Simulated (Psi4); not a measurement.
# [GeH3]− (SMILES [GeH3-]): HF/CBS (density fitting, extrapolation scf/cc-pv[tq]z)

Aim: the energy difference between two shapes of [GeH3]− at HF/CBS (density fitting, extrapolation scf/cc-pv[tq]z), from 2 runs. 

The calculation is run with Psi4 1.11.

## 1. The system as given

[GeH3]−: 4 atoms, total charge -1, spin state singlet. As SMILES, `[GeH3-]`. Geometry: a GFN2-xTB relaxation, a rough one for these elements and not checked as a minimum.

Bond lengths: Ge1–H2 1.750 Å, Ge1–H3 1.752 Å, Ge1–H4 1.758 Å. Angles: H2–Ge1–H3 89.2°, H2–Ge1–H4 89.5°, H3–Ge1–H4 89.4°.

## 2. A single-point energy at HF/CBS (density fitting, extrapolation scf/cc-pv[tq]z)

The input, calc.py:

```python
import psi4

psi4.set_memory('1600 MB')
psi4.set_num_threads(1)
psi4.core.set_output_file('run.log', False)

mol = psi4.geometry("""
-1 1
Ge     0.468920    -0.274960    -0.542070
H      0.935040     0.154290     1.089240
H     -0.940860    -1.090590     0.102250
H     -0.463100     1.211260    -0.649430
""")

psi4.set_options(dict(scf_type='df', freeze_core=True))

E = psi4.energy('scf/cc-pv[tq]z')
print(f'total energy {E:.8f} hartree = {E * 27.211386:.5f} eV')
```

Started as:

```bash
python calc.py
```

run.log:

```text
[...]
  Running in c1 symmetry.
[...]
  Nuclear repulsion =   29.622714488770853
[...]
  Multiplicity = 1
[...]
  Nalpha       = 18
  Nbeta        = 18
[...]
    Number of basis functions: 158
[...]
   @DF-RHF iter   1: -2075.52610602998948   -2.93953e+00   1.54748e-02 DIIS/ADIIS
[...]
   @DF-RHF iter   8: -2077.10814878584961   -4.82687e-08   3.50047e-07 DIIS
[...]
    Orbital Energies [Eh]
    ---------------------
    Doubly Occupied:
       1A   -404.986530     2A    -51.891724     3A    -45.978598
       4A    -45.978591     5A    -45.977972     6A     -6.933559
       7A     -4.907574     8A     -4.907565     9A     -4.904642
      10A     -1.382625    11A     -1.382616    12A     -1.379086
      13A     -1.379069    14A     -1.376762    15A     -0.432124
      16A     -0.184955    17A     -0.184644    18A     -0.093345
[...]
  @DF-RHF Final Energy: -2077.10814878584961
   => Energetics <=
    Nuclear Repulsion Energy =             29.6227144887708533
    One-Electron Energy =               -2964.9380279830643303
    Two-Electron Energy =                 858.2071647084442247
    Total Energy =                      -2077.1081487858491528
[...]
 Multipole Moments:
 ------------------------------------------------------------------------------------
     Multipole            Electronic (a.u.)      Nuclear  (a.u.)        Total (a.u.)
 ------------------------------------------------------------------------------------
 L = 1.  Multiply by 2.5417464519 to convert [e a0] to [Debye]
 Dipole X            :          2.3865178           -1.9196001            0.4669177
 Dipole Y            :         -1.4030041            1.1255934           -0.2774107
 Dipole Z            :         -2.7490536            2.2190413           -0.5300123
 Magnitude           :                                                    0.7588689
[...]
```

The script printed:

```text
total energy -2077.11456701 hartree = -56521.16625 eV
```

Wall time 6 s (1 thread of AMD EPYC 9R45 (Zen 5), shared host); peak memory 0.67 GiB.

## 3. The distorted shape, same level

The input, job.dat:

```
memory 1600 MB

molecule mol {
  -1 1
  Ge
  H 1 R2
  H 1 R3 2 A3
  H 1 R4 3 A4 2 D4

  R2 = 1.767933
  R3 = 1.75741
  A3 = 90.53142
  R4 = 1.76324
  A4 = 88.07647
  D4 = -89.1766
  units angstrom
}

set {
  reference rhf
  scf_type df
  freeze_core true
}

e = energy("scf/cc-pv[tq]z")
```

Started as:

```bash
psi4 job.dat job.out -n 1
```

job.out:

```text
[...]
  Running in c1 symmetry.
[...]
  Nuclear repulsion =   29.458505078340760
[...]
  Multiplicity = 1
[...]
  Nalpha       = 18
  Nbeta        = 18
[...]
    Number of basis functions: 158
[...]
   @DF-RHF iter   1: -2075.51954170157114   -2.94743e+00   1.54702e-02 DIIS/ADIIS
[...]
   @DF-RHF iter   8: -2077.10665386545998   -5.12996e-08   3.67902e-07 DIIS
[...]
    Orbital Energies [Eh]
    ---------------------
    Doubly Occupied:
       1A   -404.988423     2A    -51.893504     3A    -45.980383
       4A    -45.980362     5A    -45.979747     6A     -6.935266
       7A     -4.909262     8A     -4.909198     9A     -4.906307
      10A     -1.384269    11A     -1.384257    12A     -1.380780
      13A     -1.380700    14A     -1.378452    15A     -0.430799
      16A     -0.185921    17A     -0.181982    18A     -0.094450
[...]
  @DF-RHF Final Energy: -2077.10665386545998
   => Energetics <=
    Nuclear Repulsion Energy =             29.4585050783407603
    One-Electron Energy =               -2964.5624603534647576
    Two-Electron Energy =                 857.9973014096640327
    Total Energy =                      -2077.1066538654599753
[...]
 Multipole Moments:
 ------------------------------------------------------------------------------------
     Multipole            Electronic (a.u.)      Nuclear  (a.u.)        Total (a.u.)
 ------------------------------------------------------------------------------------
 L = 1.  Multiply by 2.5417464519 to convert [e a0] to [Debye]
 Dipole X            :         -2.2601564            1.8033242           -0.4568322
 Dipole Y            :         -2.3133713            1.8592913           -0.4540801
 Dipole Z            :         -2.2745698            1.8180032           -0.4565666
 Magnitude           :                                                    0.7895172
[...]
```

It took 5.7 s on 1 thread of AMD EPYC 9R45 (Zen 5), shared host; peak memory 0.67 GiB.

## 4. Outcome

At HF/CBS (density fitting, extrapolation scf/cc-pv[tq]z):

| quantity | value |
| --- | --- |
| first shape: total energy | -2077.11457 Eh |
| distorted shape: total energy | -2077.11305 Eh |
| energy change with the atoms displaced | 0.041 eV |

What this shows: With the atoms displaced the energy rises by 0.04 eV (4.0 kJ/mol). The first shape isn't relaxed at this level, so the change isn't measured from a minimum.
